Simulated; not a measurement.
# BeBC4: what a guessed cell relaxes into, part 3 of 3

Aim: relax a trial structure of BeBC4 and see where it ends.

DFT PBE, scalar-relativistic, plane waves, PAW.

### Step 6. Final relaxation

The end of the coarse run is made exact in the group found at a tolerance of 0.06 Å and reduced to its primitive cell.

The input, input.yaml:

```yaml
crystal:
  lattice:
    - [3.2046535156, 0.0, 0.0]
    - [0.0, 3.2046535156, 0.0]
    - [0.0, 0.0, 3.7479099967]
  atoms:
    - { symbol: Be, position: [0.0, 0.0, 0.5] }
    - { symbol: B, position: [0.5, 0.5, 0.5] }
    - { symbol: C, position: [0.0, 0.5, 0.1909868535] }
    - { symbol: C, position: [0.5, 0.0, 0.1909868535] }
    - { symbol: C, position: [0.0, 0.5, 0.8090131465] }
    - { symbol: C, position: [0.5, 0.0, 0.8090131465] }
basis:
  ecutwfc: 420
kpoints:
  mp_grid: { grid: [12, 12, 10] }
hamiltonian:
  xc: pbe
scf:
  occupations: { method: gaussian, width: 0.1 }
output:
  forces: true
  stress: true
  eigenvalues: true
relax:
  adjacent_minimum: "off"
  f_tol: 0.01
  max_steps: 80
  cell: { stress_tol: 0.05 }
```

Command:

```sh
dft run input.yaml --threads 1 --pin off --max-ram 2560MiB --backend cpu --events-out ev --progress --plain --runs-dir out
```

Standard output:

```text
Warning: RAYON_NUM_THREADS=1 ignored (pool sized by the plan → 1); use --threads N
Engine: dft, x86_64-unknown-linux-gnu
Pseudopotentials: kind: paw
Pseudopotential: Be, paw, valence charge 2, recommended cutoff 420 eV (normal), Be.paw
Pseudopotential: B, paw, valence charge 3, recommended cutoff 420 eV (normal), B.paw
Pseudopotential: C, paw, valence charge 4, recommended cutoff 420 eV (normal), C.paw
Functional definition: PBE
  parameter kappa = 0.804
  parameter beta = 0.06672455060314922
  exchange = pbe_x(kappa = kappa, mu = beta*pi^2/3)
  correlation = pbe_c(beta = beta)
Crystal: 6 atoms, lattice volume = 38.490 Å³
Basis set: ecut = 420 eV, 757 PW (Γ), exchange–correlation on 48×48×54 points (8 copies of the dense FFT grid, shifted against one another)
Bands: 17, of which v1, the nominal top of the filled ones, is band 11 counted from 1 (10 counted from 0)
Symmetry: 16 space group operations
Space group: P4/mmm (ITA 123), of the structure as read, at distance tolerance 3.4e-5 Å
k-points: 168 of 1440
Non-local potential: Be, projectors of the file, l = 0: 2, l = 1: 2, l = 2: 1
Non-local potential: B, projectors of the file, l = 0: 2, l = 1: 2, l = 2: 1
Non-local potential: C, projectors of the file, l = 0: 2, l = 1: 2, l = 2: 1
PAW form: soft (Blöchl's): semilocal exchange-correlation on the pseudo side does not see the compensation charge
PAW one-centre angular grid: Be, 110 points (default); XC on 64 Gauss nodes
PAW one-centre angular grid: B, 110 points (default); XC on 64 Gauss nodes
PAW one-centre angular grid: C, 110 points (default); XC on 64 Gauss nodes
Initial density: superposition of atomic densities (neutral atoms: chi_scale 0, normalization atom), corrected by the library's trained network
Initial wavefunctions: pseudopotential atomic-orbital guess
Functional: x = pbe(κ = 0.804, μ = 0.2195149727645171), c = pbe(β = 0.06672455060314922)
SCF iter   1: F=—  HF=-1240.787408 eV  |F-HF|=—  |Δ(HF+E_count)|=         —  Δρ=7.17e-3  dr2=1.42e-2  ethr=1.77e-3  ⟨swp⟩=5.4  Hψ=15692  notcnv=0  defer=2
preconditioner: auto → none  [metal: Δε(μ)=0.017 eV  Ē_g=12.119 eV  σ=0.100 eV  W_gap=0.10  n_scr=6 (ndim 8)  ℏωp=27.4 eV  f_vac=0.000  D(μ)=1.71/eV (n_scr^D=18)  sad-step TF]
SCF iter   2: F=—  HF=-1240.786432 eV  |F-HF|=—  |Δ(HF+E_count)|=   9.76e-4  Δρ=4.27e-3  dr2=6.34e-3  ethr=6.78e-5  ⟨swp⟩=1.0  Hψ=4200  notcnv=0  defer=2
SCF iter   3: F=—  HF=-1240.785686 eV  |F-HF|=—  |Δ(HF+E_count)|=   7.46e-4  Δρ=1.11e-3  dr2=7.54e-4  ethr=3.02e-5  ⟨swp⟩=2.0  Hψ=4089  notcnv=0  defer=2
SCF iter   4: F=—  HF=-1240.785443 eV  |F-HF|=—  |Δ(HF+E_count)|=   2.43e-4  Δρ=3.07e-4  dr2=4.47e-5  ethr=3.59e-6  ⟨swp⟩=2.4  Hψ=4013  notcnv=0  defer=2
SCF iter   5: F=—  HF=-1240.785382 eV  |F-HF|=—  |Δ(HF+E_count)|=   6.07e-5  Δρ=2.93e-5  dr2=3.79e-7  ethr=2.13e-7  ⟨swp⟩=2.0  Hψ=4057  notcnv=0  defer=2
SCF iter   6: F=—  HF=-1240.785382 eV  |F-HF|=—  |Δ(HF+E_count)|=   6.26e-8  Δρ=1.30e-5  dr2=1.08e-7  ethr=4.76e-10  ⟨swp⟩=7.6  Hψ=12091  notcnv=0
SCF iter   7: F=-1240.785382 eV  HF=-1240.785382 eV  |F-HF|=2.00e-9  |Δ(HF+E_count)|=   3.55e-8  Δρ=2.26e-6  dr2=2.92e-9  ethr=4.76e-10  ⟨swp⟩=4.0  Hψ=8328  notcnv=0
SCF 1 converged in 7 iterations: F = -1240.785382 eV  dr2 = 2.92e-9
relax step   1: F+E_penalty+E_count = -1240.78538226 eV  Δ(F+E_penalty+E_count) = +0.000e0 eV  max|allowed force component| = 9.967e-2 eV/Å  Δτ_max = 0.0000 Å  P = +0.264 GPa  Ω = 38.490 Å³  (7 SCF iters, dr2 threshold 1.00e-7 eV, accepted)
Crystal: 6 atoms, lattice volume = 38.607 Å³
Initial density: handed on by an earlier stage of this run
Initial wavefunctions: those handed on with the density
iter 1 solved again at ethr=2.75e-6 eV; its pass at ethr=3.10e-3 eV (dr2=5.78e-4 eV) is discarded
SCF iter   1: F=—  HF=-1240.790404 eV  |F-HF|=—  |Δ(HF+E_count)|=         —  Δρ=1.37e-3  dr2=5.30e-4  ethr=2.75e-6  ⟨swp⟩=2.3  Hψ=18506  notcnv=0
preconditioner: auto → none  [metal: Δε(μ)=0.022 eV  Ē_g=12.101 eV  σ=0.100 eV  W_gap=0.12  n_scr=6 (ndim 8)  ℏωp=27.4 eV  f_vac=0.000  D(μ)=1.28/eV (n_scr^D=6)]
SCF iter   2: F=—  HF=-1240.790195 eV  |F-HF|=—  |Δ(HF+E_count)|=   2.10e-4  Δρ=4.68e-4  dr2=4.25e-5  ethr=2.52e-6  ⟨swp⟩=2.0  Hψ=4146  notcnv=0
SCF iter   3: F=—  HF=-1240.790191 eV  |F-HF|=—  |Δ(HF+E_count)|=   4.37e-6  Δρ=1.73e-4  dr2=3.96e-6  ethr=2.02e-7  ⟨swp⟩=2.5  Hψ=4319  notcnv=0
iter 4 did not close the SCF: its close was put off for the readings that it lacked (scf_convergence_deferred on its scf_iter line)
SCF iter   4: F=-1240.790191 eV  HF=-1240.790191 eV  |F-HF|=5.99e-8  |Δ(HF+E_count)|=   7.32e-7  Δρ=2.97e-5  dr2=9.53e-8  ethr=1.89e-8  ⟨swp⟩=2.1  Hψ=4600  notcnv=0
iter 5 did not close the SCF: its close was put off for the readings that it lacked (scf_convergence_deferred on its scf_iter line)
SCF iter   5: F=-1240.790191 eV  HF=-1240.790191 eV  |F-HF|=1.83e-10  |Δ(HF+E_count)|=   6.40e-8  Δρ=1.53e-6  dr2=3.20e-10  ethr=4.54e-10  ⟨swp⟩=2.0  Hψ=4436  notcnv=0
SCF iter   6: F=-1240.790191 eV  HF=-1240.790191 eV  |F-HF|=6.82e-13  |Δ(HF+E_count)|=  1.84e-10  Δρ=1.67e-7  dr2=7.35e-12  ethr=1.52e-12  ⟨swp⟩=1.0  Hψ=8138  notcnv=0
SCF 2 converged in 6 iterations: F = -1240.790191 eV  dr2 = 7.35e-12
relax step   2: F+E_penalty+E_count = -1240.79019133 eV  Δ(F+E_penalty+E_count) = -4.809e-3 eV  max|allowed force component| = 1.112e-1 eV/Å  Δτ_max = 0.0024 Å  P = +0.036 GPa  Ω = 38.607 Å³  energy of the carried Pulay correction = -3.853e-4 eV  (6 SCF iters, dr2 threshold 6.00e-7 eV, accepted)
Crystal: 6 atoms, lattice volume = 38.634 Å³
Basis set: ecut = 420 eV, 773 PW (Γ), exchange–correlation on 48×48×54 points (8 copies of the dense FFT grid, shifted against one another)
iter 1 solved again at ethr=5.56e-7 eV; its pass at ethr=3.10e-3 eV (dr2=1.17e-4 eV) is discarded
SCF iter   1: F=—  HF=-1240.790613 eV  |F-HF|=—  |Δ(HF+E_count)|=         —  Δρ=5.06e-4  dr2=1.25e-4  ethr=5.56e-7  ⟨swp⟩=2.2  Hψ=17042  notcnv=0
preconditioner: auto → none  [metal: Δε(μ)=0.015 eV  Ē_g=12.097 eV  σ=0.100 eV  W_gap=0.08  n_scr=6 (ndim 8)  ℏωp=27.4 eV  f_vac=0.000  D(μ)=1.26/eV (n_scr^D=6)]
SCF iter   2: F=—  HF=-1240.790525 eV  |F-HF|=—  |Δ(HF+E_count)|=   8.76e-5  Δρ=1.62e-4  dr2=5.07e-6  ethr=5.56e-7  ⟨swp⟩=2.0  Hψ=4123  notcnv=0
SCF iter   3: F=—  HF=-1240.790524 eV  |F-HF|=—  |Δ(HF+E_count)|=   1.06e-6  Δρ=6.51e-5  dr2=6.54e-7  ethr=2.42e-8  ⟨swp⟩=2.1  Hψ=4591  notcnv=0
iter 4 did not close the SCF: its close was put off for the readings that it lacked (scf_convergence_deferred on its scf_iter line)
SCF iter   4: F=-1240.790524 eV  HF=-1240.790524 eV  |F-HF|=3.97e-9  |Δ(HF+E_count)|=   3.12e-8  Δρ=5.78e-6  dr2=3.66e-9  ethr=3.12e-9  ⟨swp⟩=2.6  Hψ=4362  notcnv=0
iter 5 did not close the SCF: its close was put off for the readings that it lacked (scf_convergence_deferred on its scf_iter line)
SCF iter   5: F=-1240.790524 eV  HF=-1240.790524 eV  |F-HF|=8.87e-12  |Δ(HF+E_count)|=   4.50e-9  Δρ=4.61e-7  dr2=3.93e-11  ethr=1.74e-11  ⟨swp⟩=2.5  Hψ=4380  notcnv=0
SCF iter   6: F=-1240.790524 eV  HF=-1240.790524 eV  |F-HF|=2.27e-13  |Δ(HF+E_count)|=  1.71e-11  Δρ=3.84e-8  dr2=2.85e-13  ethr=1.00e-12  ⟨swp⟩=1.0  Hψ=6406  notcnv=0
SCF 3 converged in 6 iterations: F = -1240.790524 eV  dr2 = 2.85e-13
relax step   3: F+E_penalty+E_count = -1240.79052401 eV  Δ(F+E_penalty+E_count) = -3.327e-4 eV  max|allowed force component| = 4.638e-2 eV/Å  Δτ_max = 0.0008 Å  P = +0.128 GPa  Ω = 38.634 Å³  energy of the carried Pulay correction = -4.740e-4 eV  (6 SCF iters, dr2 threshold 6.00e-7 eV, accepted)
[... 12 lines left out ...]
relax step   4: F+E_penalty+E_count = -1240.79050355 eV  Δ(F+E_penalty+E_count) = +2.046e-5 eV  max|allowed force component| = 2.209e-4 eV/Å  Δτ_max = 0.0009 Å  P = +0.038 GPa  Ω = 38.671 Å³  energy of the carried Pulay correction = -5.982e-4 eV  (6 SCF iters, dr2 threshold 1.34e-7 eV, accepted)
[... 13 lines left out ...]
relax step   5: F+E_penalty+E_count = -1240.79048194 eV  Δ(F+E_penalty+E_count) = +2.161e-5 eV  max|allowed force component| = 1.998e-4 eV/Å  Δτ_max = 0.0000 Å  P = -0.003 GPa  Ω = 38.678 Å³  energy of the carried Pulay correction = -6.208e-4 eV  (6 SCF iters, dr2 threshold 1.02e-8 eV, accepted)
[... 13 lines left out ...]
relax step   6: F+E_penalty+E_count = -1240.79134650 eV  Δ(F+E_penalty+E_count) = -8.646e-4 eV  max|allowed force component| = 5.369e-4 eV/Å  Δτ_max = 0.0000 Å  P = +0.029 GPa  Ω = 38.678 Å³  stress off target by 8.78e-2 GPa  SCF on the basis re-selected at this cell (its energy is not comparable with the rows above)  (6 SCF iters)
[... 15 lines left out ...]
relax step   7: F+E_penalty+E_count = -1240.79131885 eV  Δ(F+E_penalty+E_count) = +2.765e-5 eV  max|allowed force component| = 4.510e-5 eV/Å  Δτ_max = 0.0000 Å  P = +0.002 GPa  Ω = 38.686 Å³  energy of the carried Pulay correction = -3.314e-5 eV  (6 SCF iters, dr2 threshold 1.93e-8 eV, accepted)
iter 1 solved again at ethr=4.84e-7 eV; its pass at ethr=3.10e-3 eV (dr2=1.02e-4 eV) is discarded
SCF iter   1: F=—  HF=-1240.791517 eV  |F-HF|=—  |Δ(HF+E_count)|=         —  Δρ=5.30e-6  dr2=1.23e-9  ethr=4.84e-7  ⟨swp⟩=2.6  Hψ=22039  notcnv=0
eigensolver tolerance schedule: the retry pair's looser diagonalisation over-reported the residual by 82779.08 of it (diagonalisation noise at an unbounded share of the residual, at the tolerance the schedule requests for it); recorded, not acted on — ethr = c·dr2/N_el stays at c = 1.0e-1
preconditioner: auto → none  [metal: Δε(μ)=0.011 eV  Ē_g=12.086 eV  σ=0.100 eV  W_gap=0.06  n_scr=6 (ndim 8)  ℏωp=27.4 eV  f_vac=0.000  D(μ)=1.27/eV (n_scr^D=6)]
SCF iter   2: F=—  HF=-1240.791387 eV  |F-HF|=—  |Δ(HF+E_count)|=   1.30e-4  Δρ=2.73e-6  dr2=4.62e-10  ethr=5.85e-12  ⟨swp⟩=3.5  Hψ=6505  notcnv=0
SCF iter   3: F=—  HF=-1240.791387 eV  |F-HF|=—  |Δ(HF+E_count)|=   3.12e-9  Δρ=1.53e-6  dr2=8.53e-11  ethr=2.20e-12  ⟨swp⟩=2.4  Hψ=4468  notcnv=0
iter 4 did not close the SCF: its close was put off for the readings that it lacked (scf_convergence_deferred on its scf_iter line)
SCF iter   4: F=-1240.791387 eV  HF=-1240.791387 eV  |F-HF|=1.16e-11  |Δ(HF+E_count)|=   1.51e-9  Δρ=1.69e-7  dr2=4.45e-12  ethr=1.00e-12  ⟨swp⟩=2.0  Hψ=4610  notcnv=0
iter 5 did not close the SCF: its close was put off for the readings that it lacked (scf_convergence_deferred on its scf_iter line)
SCF iter   5: F=-1240.791387 eV  HF=-1240.791387 eV  |F-HF|=2.27e-13  |Δ(HF+E_count)|=  1.34e-11  Δρ=3.97e-8  dr2=7.23e-13  ethr=1.00e-12  ⟨swp⟩=1.0  Hψ=2856  notcnv=0
iter 6 did not close the SCF: its close was put off for the readings that it lacked (scf_convergence_deferred on its scf_iter line)
SCF iter   6: F=-1240.791387 eV  HF=-1240.791387 eV  |F-HF|=2.27e-13  |Δ(HF+E_count)|=    0.00e0  Δρ=1.71e-8  dr2=7.00e-14  ethr=1.00e-12  ⟨swp⟩=1.0  Hψ=2856  notcnv=0
iter 7 did not close the SCF: its close was put off for the readings that it lacked (scf_convergence_deferred on its scf_iter line)
SCF iter   7: F=-1240.791387 eV  HF=-1240.791387 eV  |F-HF|=0.00e0  |Δ(HF+E_count)|=  2.27e-13  Δρ=8.39e-9  dr2=2.00e-14  ethr=1.00e-12  ⟨swp⟩=1.0  Hψ=2856  notcnv=0
SCF iter   8: F=-1240.791387 eV  HF=-1240.791387 eV  |F-HF|=0.00e0  |Δ(HF+E_count)|=  4.55e-13  Δρ=2.00e-9  dr2=8.66e-16  ethr=1.00e-12  ⟨swp⟩=1.8  Hψ=6731  notcnv=0
SCF 8 converged in 8 iterations: F = -1240.791387 eV  dr2 = 8.66e-16
relax step   8: F+E_penalty+E_count = -1240.79138742 eV  Δ(F+E_penalty+E_count) = -6.857e-5 eV  max|allowed force component| = 4.351e-5 eV/Å  Δτ_max = 0.0000 Å  P = +0.003 GPa  Ω = 38.686 Å³  stress off target by 4.82e-3 GPa  SCF on the basis re-selected at this cell (its energy is not comparable with the rows above)  (8 SCF iters)
basis re-selected at this cell: Δ(F+E_penalty+E_count) = -6.857e-5 eV, ΔP = +0.001 GPa vs the last step (what re-selecting the basis moved, of the pressure what is left beyond the Pulay correction that the steps carried, after the strain that the cell walked since its last selection, with what the two solves' SCF thresholds leave and, on support functions, any second-order correction that the steps lacked; it is no measure of the basis error at this ecutwfc). This SCF's stress stands 4.82e-3 GPa from its target on what of the cell is left free (relax.cell.stress_tol is 5.00e-2 GPa) and its largest allowed force component is 4.35e-5 eV/Å (relax.f_tol is 1.00e-2 eV/Å): within both
SCF converged after 8 iterations
Free energy (F): -1240.791387 eV
Harris-Foulkes:  -1240.791387 eV  (|F-HF|=0.00e0)
Internal energy: -1240.785018 eV  (E = F + TS)
E sigma→0 (E₀):  -1240.788202 eV
Entropy (-TS):   -0.006370 eV (-1.062 meV/atom)
Fermi energy:    11.901840 eV
--- Per-component energies (eV) ---
  E_band       = 81.658629
  E_kinetic    = 415.853924
  E_local      = -252.883032  (includes V_loc(G=0)·N_el)
  E_nonlocal   = 124.546528
  E_hartree    = 57.801638
  E_xc         = -242.161012
  E_vxc        = -294.867107  (∫ρ·V_xc dr)
  E_paw        = -531.671746  (= ΣΔE_a)
  E_vpaw       = -26.594981  (= ΣTr[D̂ρ^β])
  E_aug_tail   = 0.000021  (compensation charges beyond the density's cutoff)
  E_ewald      = -812.271339
  E_smearing   = -0.006370  (= −TS)
  E_closure    = -0.000000  (closes the sum)
  Σ components = -1240.791387   (vs F -1240.791387, Δ=0.00e0)
--- Forces (eV/Å), atoms counted from 1 ---
  atom   1  Be     0.00000000     0.00000000     0.00000000
  atom   2  B     -0.00000000    -0.00000000     0.00000000
  atom   3  C      0.00000000     0.00000000     0.00004351
  atom   4  C      0.00000000     0.00000000     0.00004351
  atom   5  C      0.00000000     0.00000000    -0.00004351
  atom   6  C      0.00000000     0.00000000    -0.00004351
  max |Σ_I F_I| component: 1.10e-29 eV/Å
--- Stress (GPa, compression-positive) ---
        0.004821       0.000000       0.000000
        0.000000       0.004821       0.000000
        0.000000       0.000000      -0.001170
  P = ⅓ Tr σ = 0.0028 GPa (0.028 kbar)
--- Band table (eV; the first three rows and the last of 168) ---
  k-point 0: bands = ["-7.4757", "0.3391", "0.7402", "1.0078", "3.5722", "3.5722", "7.1118", "10.4148", "11.5996", "11.5996", "11.8226", "11.8226", "12.7262", "15.4051", "15.4051", "15.8810", "18.2927"]
  k-point 1: bands = ["-7.3984", "-0.5829", "0.3679", "2.4245", "3.6712", "3.6712", "6.8566", "10.7433", "10.8576", "10.8576", "11.9919", "11.9919", "12.7738", "15.7246", "16.1168", "16.1168", "18.0273"]
  k-point 2: bands = ["-7.1704", "-1.8995", "0.4466", "3.9676", "3.9676", "3.9985", "6.3180", "9.5770", "9.5770", "11.4842", "12.2477", "12.2477", "12.9131", "15.3106", "16.8439", "16.8439", "18.1040"]
  k-point 167: bands = ["-2.3662", "-2.3662", "-0.3689", "-0.3689", "2.0374", "2.1700", "2.7008", "5.4154", "10.7305", "10.7305", "14.7520", "14.8118", "18.3356", "18.5036", "18.9203", "19.1508", "19.1508"]
--- Relaxed structure (6 steps of the walk, 6 accepted, 2 SCFs on fresh bases) ---
  F+E_penalty+E_count = -1240.79138742 eV   max|allowed force component| = 4.351e-5 eV/Å   (the final SCF, on the basis selected at the relaxed cell)
  cell:  # Å, volume = 38.6864 Å³
    - [3.2223367808138454, -1.4281083504569884e-36, 0.0]
    - [-1.4281083504569884e-36, 3.2223367808138454, 0.0]
    - [0.0, 0.0, 3.725776377984435]
  atoms:
    - { symbol: Be, position: [3.8167653670559515e-35, 1.8771428209164047e-36, 0.5] }
    - { symbol: B, position: [0.5000000000000001, 0.5000000000000001, 0.5] }
    - { symbol: C, position: [-2.007787804088473e-35, 0.5000000000000001, 0.1911648571885365] }
    - { symbol: C, position: [0.5000000000000001, -1.8789768637311736e-36, 0.1911648571885365] }
    - { symbol: C, position: [-3.322429693715125e-35, 0.5000000000000001, 0.8088351428114635] }
    - { symbol: C, position: [0.5000000000000001, 1.878976863731174e-36, 0.8088351428114635] }
```

It took 77 s on 1 thread of Intel Xeon at 2.70GHz, shared host; peak memory 0.42 GiB.

Step by step:

```csv
step,E - E(step 1) (eV/cell),largest force component (eV/Å),pressure (GPa),volume (Å³)
1,0.0000,0.0997,0.26,38.49
2,-0.0048,0.1112,0.04,38.61
3,-0.0051,0.0464,0.13,38.63
4,-0.0051,0.0002,0.04,38.67
5,-0.0051,0.0002,0.00,38.68
6,-0.0060,0.0005,0.03,38.68
7,-0.0059,0.0000,0.00,38.69
8,-0.0060,0.0000,0.00,38.69
```

Step 1 is the start. Steps 6, 8 each repeat the geometry before them on a plane-wave basis chosen anew, so the energy can jump there without any move.

|  | before | after | change |
| --- | --- | --- | --- |
| a (Å) | 3.205 | 3.222 | +0.6 % |
| b (Å) | 3.205 | 3.222 | +0.6 % |
| c (Å) | 3.748 | 3.726 | -0.6 % |
| volume (Å³/atom) | 6.42 | 6.45 | +0.5 % |
| shortest distance (Å) | 1.432 | 1.424 | -0.5 % |
| space group (0.01 Å) | P4/mmm | P4/mmm | same |

The run keeps the 16 symmetry operations of the start, so it could not have lowered the symmetry.

### Step 7. Outcome

What follows sums up all 3 parts. Changes of volume or cell count from the first structure of part 1.

| quantity | value |
| --- | --- |
| symmetry at the end (tolerance 0.05 Å) | space group P4/mmm (No. 123) |
| conventional cell | a = 3.222 Å, b = 3.222 Å, c = 3.726 Å, α = 90.00°, β = 90.00°, γ = 90.00° |
| volume | 6.45 Å³/atom |
| energy over the elements | +1.94 eV/atom |
| gap on the mesh | none (metal) |

The space group P4/mmm (No. 123) is kept, and the volume per atom shrinks by 33.5 % from the first guess. With a positive formation energy it can't be a ground state. No finished test with a distortion of lower symmetry is shown, so the end may be a saddle point. Other magnetic orders were not searched.
